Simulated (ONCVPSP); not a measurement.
# W: generating and testing an ONCV potential

Do these settings give a usable potential? It is generated, then checked for transferability, scattering, ghosts and hardness.

Method: ONCVPSP 4.0.1.1 (patched build), PBE, scalar-relativistic.

### Step 1. The atom and the settings

The settings as typed:

```json
{
  "element": "tungsten (W, Z = 74)",
  "type": "optimised norm-conserving Vanderbilt (ONCV)",
  "frozen core": "[Kr] 4d10 4f14",
  "valence charge": "14",
  "reference configuration": "5s2 5p6 5d4.5 6s1.5",
  "partial waves": "5s+6s: rc 1.70 bohr, ncon 5, nbas 9, qcut 5.6 1/bohr, 3 projectors, debl 2.4 Ha; 5p: rc 1.70 bohr, ncon 4, nbas 7, qcut 7.5 1/bohr, 2 projectors, debl 1.6 Ha; 5d: rc 1.80 bohr, ncon 4, nbas 8, qcut 6.2 1/bohr, 1 projector",
  "local potential": "polynomial inside 1.70 bohr (lpopt 5, dvloc0 1 Ha)",
  "core correction": "Teter function fitted to the true core (icmod 2), fcfact 0.65"
}
```

An earlier all-electron run gives the scale for the radii.

All-electron outer shells of the reference configuration (PBE, scalar-relativistic, ld1.x):

```json
{"shell": "5s", "level (eV)": "-78.06", "outermost node (bohr)": "0.53", "outermost maximum (bohr)": "0.96"}
{"shell": "5p", "level (eV)": "-42.26", "outermost node (bohr)": "0.57", "outermost maximum (bohr)": "1.09"}
{"shell": "4f", "level (eV)": "-32.17", "outermost node (bohr)": "–", "outermost maximum (bohr)": "0.43"}
{"shell": "6s", "level (eV)": "-5.41", "outermost node (bohr)": "1.28", "outermost maximum (bohr)": "2.67"}
{"shell": "5d", "level (eV)": "-3.86", "outermost node (bohr)": "0.63", "outermost maximum (bohr)": "1.50"}
{"shell": "6p", "level (eV)": "-1.24", "outermost node (bohr)": "1.54", "outermost maximum (bohr)": "3.84"}
```

### Step 2. The generation run

W.dat

```
# ATOM AND REFERENCE CONFIGURATION
# atsym  z   nc   nv     iexc    psfile
  W 74.00   10    4        4      upf
#
#   n    l    f
    1    0    2.00
    2    0    2.00
    2    1    6.00
    3    0    2.00
    3    1    6.00
    3    2   10.00
    4    0    2.00
    4    1    6.00
    4    2   10.00
    4    3   14.00
    5    0    2.00
    5    1    6.00
    5    2    4.50
    6    0    1.50
#
# PSEUDOPOTENTIAL AND OPTIMIZATION
# lmax
    2
#
#   l,   rc,      ep,       ncon, nbas, qcut
    0    1.70    0.00    5    9    5.60
    1    1.70    0.00    4    7    7.50
    2    1.80    0.00    4    8    6.20
#
# LOCAL POTENTIAL
# lloc, lpopt,  rc(5),   dvloc0
    4    5    1.70    1.00
#
# VANDERBILT-KLEINMAN-BYLANDER PROJECTORs
# l, nproj, debl
    0    3    2.40
    1    2    1.60
    2    1    2.90
#
# MODEL CORE CHARGE
# icmod, fcfact, rcfact
    2    0.65    0.65
#
# LOG DERIVATIVE ANALYSIS
# epsh1, epsh2, depsh
   -4.00    5.00    0.02
#
# OUTPUT GRID
# rlmax, drl
    6.00    0.01
#
# TEST CONFIGURATIONS
# ncnf
    4
# nvcnf
#   n    l    f
    4
    5    0    2.00
    5    1    6.00
    5    2    4.00
    6    0    2.00
#
    4
    5    0    2.00
    5    1    6.00
    5    2    4.00
    6    0    1.00
#
    4
    5    0    2.00
    5    1    6.00
    5    2    4.00
    6    0    0.00
#
    4
    5    0    2.00
    5    1    5.00
    5    2    4.00
    6    0    2.00
#
```

On the command line:

```console
$ oncvpsp.x < W.dat > W.out
```

The output, W.out (without the consistency checks and plot data):

```text
ONCVPSP  (Optimized Norm-Conservinng Vanderbilt PSeudopotential)
scalar-relativistic version 4.0.1.1, modified

#   n    l    f        energy (Ha)
    1    0    2.00    -2.5539798E+03
    2    0    2.00    -4.4077405E+02
    2    1    6.00    -3.8543029E+02
    3    0    2.00    -1.0148426E+02
    3    1    6.00    -8.5097794E+01
    3    2   10.00    -6.6264236E+01
    4    0    2.00    -2.0906106E+01
    4    1    6.00    -1.5532102E+01
    4    2   10.00    -8.7239930E+00
    4    3   14.00    -1.1822212E+00
    5    0    2.00    -2.8685220E+00
    5    1    6.00    -1.5529890E+00
    5    2    4.50    -1.4201051E-01
    6    0    1.50    -1.9894580E-01

Reference configufation results
  iterations    28
  all-electron total energy (Ha)   -1.61424878D+04

Begin loop to  construct optimized pseudo wave functions
and semi-local pseudopoentials for all angular momenta

   Wellstate for l =  0  n =  7
     eigenvalue =   2.2011
     asymptotic potential =   2.7011
     half-point radius =  2.8845

Calculating optimized projector #   1

 for l=   0

    Fraction of norm inside rc  0.947700
    Optimizing pswf for qcut=   5.61 a_B^-1,  ecut=  15.74 Ha
    Residual kinetic energy error=  2.00D-03 Ha

    Energy error per electron        Cutoff
         Ha          eV             Ha
         0.01000     0.27211       12.21
         0.00100     0.02721       25.96
         0.00010     0.00272       74.31
         0.00001     0.00027       85.35

Calculating optimized projector #   2

 for l=   0

    Fraction of norm inside rc  0.057879
    Optimizing pswf for qcut=   5.61 a_B^-1,  ecut=  15.74 Ha
    Residual kinetic energy error=  7.92D-04 Ha

    Energy error per electron        Cutoff
         Ha          eV             Ha
         0.01000     0.27211        8.97
         0.00100     0.02721       15.36
         0.00010     0.00272       37.27
         0.00001     0.00027       85.23

Calculating optimized projector #   3

 for l=   0

    Fraction of norm inside rc  0.141064
    Optimizing pswf for qcut=   5.61 a_B^-1,  ecut=  15.74 Ha
    Residual kinetic energy error=  4.77D-03 Ha

    Energy error per electron        Cutoff
         Ha          eV             Ha
         0.01000     0.27211       13.95
         0.00100     0.02721       25.30
         0.00010     0.00272       52.24
         0.00001     0.00027       86.84

   Wellstate for l =  1  n =  6
     eigenvalue =   0.0470
     asymptotic potential =   0.5470
     half-point radius =  5.9911

Calculating optimized projector #   1

 for l=   1

    Fraction of norm inside rc  0.854341
    Optimizing pswf for qcut=   7.51 a_B^-1,  ecut=  28.18 Ha
    Residual kinetic energy error=  7.62D-06 Ha

    Energy error per electron        Cutoff
         Ha          eV             Ha
         0.01000     0.27211        8.75
         0.00100     0.02721       19.15
         0.00010     0.00272       23.93
         0.00001     0.00027       27.74

Calculating optimized projector #   2

 for l=   1

    Fraction of norm inside rc  0.045846
    Optimizing pswf for qcut=   7.51 a_B^-1,  ecut=  28.18 Ha
    Residual kinetic energy error=  4.85D-06 Ha

    Energy error per electron        Cutoff
         Ha          eV             Ha
         0.01000     0.27211        6.73
         0.00100     0.02721       14.07
         0.00010     0.00272       22.25
         0.00001     0.00027       26.88

Calculating optimized projector #   1

 for l=   2

    Fraction of norm inside rc  0.451745
    Optimizing pswf for qcut=   6.19 a_B^-1,  ecut=  19.16 Ha
    Residual kinetic energy error=  1.50D-05 Ha

    Energy error per electron        Cutoff
         Ha          eV             Ha
         0.01000     0.27211       10.68
         0.00100     0.02721       14.13
         0.00010     0.00272       17.00
         0.00001     0.00027       20.40

Construct Vanderbilt / Kleinmman-Bylander projectors

B matrix Hermiticity error, ll=   0
   1   2    3.4802E-04
   1   3   -9.0834E-04
   2   3    1.5160E-04

  Orthonormal projector coefficients  1.3857E+01  3.6075E+00 -5.3369E-01

B matrix Hermiticity error, ll=   1
   1   2    1.6517E-04

  Orthonormal projector coefficients  3.5430E+00 -3.6854E-01

Model core correction analysis
  based on d2Exc/dn_idn_j

d2excae - all-electron derivatives

   -2.851529D-02   -2.475483D-02   -1.005209D-02   -1.525337D-03
   -2.475484D-02   -2.483826D-02   -1.368663D-02   -2.489195D-03
   -1.005209D-02   -1.368663D-02   -1.749769D-02   -1.342577D-02
   -1.525214D-03   -2.488800D-03   -1.342369D-02   -2.467567D-02

d2excps - pseudofunction derivatives with no core correction

   -4.846432D-02   -3.449024D-02   -1.224814D-02   -3.193019D-03
   -3.449142D-02   -3.172679D-02   -1.558151D-02   -3.185861D-03
   -1.224836D-02   -1.558161D-02   -1.832892D-02   -1.366584D-02
   -3.193970D-03   -3.185485D-03   -1.366370D-02   -2.495565D-02

rms 2nd derivative error    6.418936E-03

amplitude prefactor, scale prefactor
   11.7742    1.1714

d2excps - pseudofunction derivatives with core correction

   -2.568234D-02   -2.345948D-02   -1.032017D-02   -1.369097D-03
   -2.345939D-02   -2.482732D-02   -1.432987D-02   -2.412604D-03
   -1.032016D-02   -1.432988D-02   -1.815352D-02   -1.353326D-02
   -1.368955D-03   -2.412183D-03   -1.353111D-02   -2.479429D-02

rms 2nd derivative error    8.972517E-04

Pseudoatom total energy  -68.705676

Diagnostic tests using Vanderbilt-Kleinman-Bylander pseudopotentials
  1 or more projectors used as specified by nproj input data

   l    rcore       rmatch      e in        delta e   norm test  slope test

   0   1.7019242   1.7535983  -2.8685220   0.0000017   1.0002261   1.0002162
   0   1.7019242   1.7535983  -0.1989458   0.0000043   1.0000450   1.0000357
   0   1.7019242   1.7535983   2.2010542   0.0000667   1.0003302   1.0003302

   1   1.7019242   1.7535983  -1.5529890  -0.0000041   1.0001656   1.0001753
   1   1.7019242   1.7535983   0.0470110   0.0000060   1.0003215   1.0003215

   2   1.8068413   1.8617009  -0.1420105   0.0000012   1.0000023   1.0000060

 Testing for bound ghosts
   n   l    E NL Schr. Eq   E Basis Diag.   E Cutoff

   1   0       -2.868520       -2.868520    155.22
   2   0       -0.198942       -0.146226    155.22

   2   1       -1.552993       -1.552981     77.14

   3   2       -0.142009       -0.133992     78.86

 Testing for highly-localized positive-energy ghosts
       l    <radius>/rc     E Basis Diag.   E Cutoff

       0        0.934355       18.017743    155.22  WARNING - GHOST(+)

Test configuration 0

   n   l     f        eae           eps        diff
   1   0  2.0000-2553.97984504
   2   0  2.0000 -440.77405068
   2   1  6.0000 -385.43029219
   3   0  2.0000 -101.48426060
   3   1  6.0000  -85.09779418
   3   2 10.0000  -66.26423590
   4   0  2.0000  -20.90610636
   4   1  6.0000  -15.53210212
   4   2 10.0000   -8.72399297
   4   3 14.0000   -1.18222121
   5   0  2.0000   -2.86852203   -2.86852035    1.68D-06
   5   1  6.0000   -1.55298896   -1.55299307   -4.11D-06
   5   2  4.5000   -0.14201051   -0.14200936    1.16D-06
   6   0  1.5000   -0.19894580   -0.19894151    4.29D-06

    Total energies and differences
      AE_ref= -1.61424878D+04  AE_tst= -1.61424878D+04  dif=  0.00D+00
      PS_ref= -6.87056757D+01  PS_tst= -6.87056757D+01  dif= -8.53D-14
      PSP excitation error=  8.53D-14

Test configuration 1

   n   l     f        eae           eps        diff
   1   0  2.0000-2554.01648257
   2   0  2.0000 -440.81249975
   2   1  6.0000 -385.46869021
   3   0  2.0000 -101.52222840
   3   1  6.0000  -85.13576036
   3   2 10.0000  -66.30236720
   4   0  2.0000  -20.94403960
   4   1  6.0000  -15.57010256
   4   2 10.0000   -8.76214472
   4   3 14.0000   -1.22032709
   5   0  2.0000   -2.90589091   -2.90523117    6.60D-04
   5   1  6.0000   -1.58764932   -1.58763168    1.76D-05
   5   2  4.0000   -0.16464925   -0.16475560   -1.06D-04
   6   0  2.0000   -0.20995059   -0.20989134    5.92D-05

    Total energies and differences
      AE_ref= -1.61424878D+04  AE_tst= -1.61425134D+04  dif= -2.55D-02
      PS_ref= -6.87056757D+01  PS_tst= -6.87312523D+01  dif= -2.56D-02
      PSP excitation error=  3.56D-05

Test configuration 2

   n   l     f        eae           eps        diff
   1   0  2.0000-2554.29339267
   2   0  2.0000 -441.08744223
   2   1  6.0000 -385.74369191
   3   0  2.0000 -101.79738334
   3   1  6.0000  -85.41091876
   3   2 10.0000  -66.57739252
   4   0  2.0000  -21.21929772
   4   1  6.0000  -15.84531711
   4   2 10.0000   -9.03722917
   4   3 14.0000   -1.49534176
   5   0  2.0000   -3.18114191   -3.18168610   -5.44D-04
   5   1  6.0000   -1.86379527   -1.86408342   -2.88D-04
   5   2  4.0000   -0.43098130   -0.43096229    1.90D-05
   6   0  1.0000   -0.44766545   -0.44758213    8.33D-05

    Total energies and differences
      AE_ref= -1.61424878D+04  AE_tst= -1.61421869D+04  dif=  3.01D-01
      PS_ref= -6.87056757D+01  PS_tst= -6.84047352D+01  dif=  3.01D-01
      PSP excitation error= -1.96D-05

Test configuration 3

   n   l     f        eae           eps        diff
   1   0  2.0000-2554.61257383
   2   0  2.0000 -441.40399517
   2   1  6.0000 -386.06033646
   3   0  2.0000 -102.11383988
   3   1  6.0000  -85.72738216
   3   2 10.0000  -66.89373317
   4   0  2.0000  -21.53583630
   4   1  6.0000  -16.16181158
   4   2 10.0000   -9.35356450
   4   3 14.0000   -1.81143461
   5   0  2.0000   -3.49679521   -3.49925865   -2.46D-03
   5   1  6.0000   -2.17922323   -2.18007377   -8.51D-04
   5   2  4.0000   -0.73062511   -0.73033951    2.86D-04

    Total energies and differences
      AE_ref= -1.61424878D+04  AE_tst= -1.61416107D+04  dif=  8.77D-01
      PS_ref= -6.87056757D+01  PS_tst= -6.78284859D+01  dif=  8.77D-01
      PSP excitation error= -4.46D-05

Test configuration 4

   n   l     f        eae           eps        diff
   1   0  2.0000-2554.53159403
   2   0  2.0000 -441.31052872
   2   1  6.0000 -385.96832335
   3   0  2.0000 -102.01138813
   3   1  6.0000  -85.62513405
   3   2 10.0000  -66.79179464
   4   0  2.0000  -21.43396303
   4   1  6.0000  -16.06050178
   4   2 10.0000   -9.25233696
   4   3 14.0000   -1.70551182
   5   0  2.0000   -3.36502560   -3.37724535   -1.22D-02
   5   1  5.0000   -2.02729124   -2.03432217   -7.03D-03
   5   2  4.0000   -0.53582316   -0.53680998   -9.87D-04
   6   0  2.0000   -0.49517553   -0.49564645   -4.71D-04

    Total energies and differences
      AE_ref= -1.61424878D+04  AE_tst= -1.61407148D+04  dif=  1.77D+00
      PS_ref= -6.87056757D+01  PS_tst= -6.69274713D+01  dif=  1.78D+00
      PSP excitation error= -5.17D-03
```

It took 4.9 s on 1 thread of Neoverse-V2, shared host.

Partial waves on a coarse radial grid (AE all-electron, PS pseudo):

```csv
r (bohr),5d AE,5d PS
0.090,0.1909,0.0010
0.180,0.0965,0.0075
0.270,-0.1722,0.0243
0.360,-0.3107,0.0549
0.450,-0.2873,0.1004
0.540,-0.1654,0.1603
0.630,-0.0048,0.2317
0.720,0.1580,0.3106
0.810,0.3047,0.3920
0.900,0.4281,0.4712
0.990,0.5267,0.5436
1.080,0.6018,0.6058
1.170,0.6563,0.6554
1.260,0.6933,0.6915
1.350,0.7159,0.7146
1.440,0.7269,0.7263
1.530,0.7288,0.7285
1.620,0.7236,0.7235
1.710,0.7130,0.7130
1.800,0.6985,0.6985
1.890,0.6810,0.6810
1.980,0.6614,0.6614
2.070,0.6405,0.6405
2.160,0.6188,0.6188
2.250,0.5965,0.5965
2.340,0.5742,0.5742
```

Densities times 4π (e/bohr³); a dash where the program caps the true core:

```csv
r (bohr),pseudo valence,true core,model core
0.090,3.927,–,112
0.270,5.176,–,94.88
0.450,7.438,–,67.78
0.630,9.577,106.5,40.33
0.810,10.31,27.03,19.57
0.990,9.319,7.541,7.455
1.170,7.138,2.416,2.084
1.350,4.761,0.8639,0.3672
1.530,2.945,0.3333,0.02492
1.710,1.809,0.1352,0.0003935
1.890,1.15,0.05705,0.002317
2.070,0.7647,0.02481,0.0005431
2.250,0.5317,0.01106,3.702e-06
```

### Step 3. The configuration tests of the same run

The tests as a table, with energies relative to 5s2 5p6 5d4.5 6s1.5.

| valence configuration | charge | ΔE all-electron (eV) | error AE − PS (meV) |
| --- | --- | --- | --- |
| 5s2 5p6 5d4 6s2 | 0 | -0.695 | +1.0 |
| 5s2 5p6 5d4 6s1 | +1 | 8.188 | -0.5 |
| 5s2 5p6 5d4 6s0 | +2 | 23.868 | -1.2 |
| 5s2 5p5 5d4 6s2 | +1 | 48.247 | -141 |

### Step 4. Scattering by logarithmic derivatives

Taken from the files of the generation run. The phase is arctan(r·R′/R) of the radial function R, unwrapped, with energies in Ha. A pole is an energy at which the radial function vanishes at the test radius. The pseudo phase is shifted by a multiple of π to meet the all-electron one at the reference energy. Levels narrower than the energy grid can be missing from the poles. The last column is the largest difference on the grid between −0.5 and +0.5 Ha.

```tsv
channel	radius (bohr)	reference (Ha)	poles AE	poles PS	window around the reference with phases within 0.05 rad (Ha)	largest difference near zero (rad)
s	1.72	-0.20	-2.44	-2.44	the whole range	0.000
p	1.72	-1.55	-0.73	-0.73	the whole range	0.000
d	1.83	-0.14	1.31	1.30	below 3.3	0.000
```

Phases (rad) along the scan:

```csv
E (Ha),d AE,d PS,p AE,p PS
-3.98,1.311,1.310,1.196,1.196
-3.50,1.284,1.284,1.113,1.113
-3.02,1.249,1.249,0.953,0.953
-2.54,1.199,1.198,0.525,0.525
-2.06,1.120,1.119,-0.580,-0.580
-1.58,0.977,0.976,-1.246,-1.246
-1.10,0.657,0.655,-1.476,-1.476
-0.62,-0.157,-0.158,-1.593,-1.593
-0.14,-0.985,-0.985,-1.675,-1.675
0.34,-1.318,-1.319,-1.748,-1.748
0.82,-1.473,-1.474,-1.827,-1.827
1.30,-1.569,-1.571,-1.932,-1.932
1.78,-1.643,-1.647,-2.100,-2.100
2.26,-1.716,-1.723,-2.426,-2.429
2.74,-1.802,-1.818,-3.093,-3.102
3.22,-1.933,-1.970,-3.813,-3.824
3.70,-2.190,-2.306,-4.181,-4.189
4.18,-2.854,-3.194,-4.360,-4.366
4.66,-3.810,-4.028,-4.461,-4.467
```

### Step 5. Plane-wave cutoff and ghosts

From the same output: the cutoffs (Ha) at which the residual kinetic energy of the hardest occupied pseudo-wave falls to 1 and 0.1 mHa per electron are 26 Ha and 74 Ha.

The program's own ghost test: no bound ghost flagged; GHOST(+) flagged for s at 490.3 eV.

Cutoff (Ha) at which the first wave of each channel reaches a given error (Ha per electron):

```csv
error,s,p,d
1.0e-02,12.2,8.8,10.7
3.2e-03,14.6,15.5,12.5
1.0e-03,26.0,19.1,14.1
3.2e-04,64.7,21.8,15.7
1.0e-04,74.3,23.9,17.0
3.2e-05,80.3,25.9,18.4
1.0e-05,85.3,27.7,20.4
```

### Step 6. Outcome

| quantity | value |
| --- | --- |
| cutoffs for 1 and 0.1 mHa per electron, occupied waves | 26 Ha and 74 Ha |
| bound ghosts | none found |
| GHOST(+) flags | s at 490 eV |
| largest test error (AE − PS) | -141 meV, for 5s2 5p5 5d4 6s2 |
| largest phase difference near zero energy, channels read | 0.000 rad |
| rms error of d²Exc/dn², without and with the model core | 6.42 and 0.90 mHa |

The worst unpolarised test, 5s2 5p5 5d4 6s2, is off by 141 meV on 48.2 eV; by total energies transferability rates as fair for so large an energy. That test lies far up in energy; among those under 40 eV, nearer to bonding, the largest error is 1.2 meV. The potential is of middling hardness: the looser tolerance needs 26 Ha. The tighter tolerance needs 74 Ha, and converged work needs a cutoff nearer that. At the looser tolerance the 5s wave is the slowest; 5p needs 19 Ha. It is free of bound ghosts as far as tested. Near zero energy the phases of the channels with partial waves agree within 0.001 rad. The program also flags highly localised states, GHOST(+) (s). These are tests on the free atom; a crystal test is still owed.
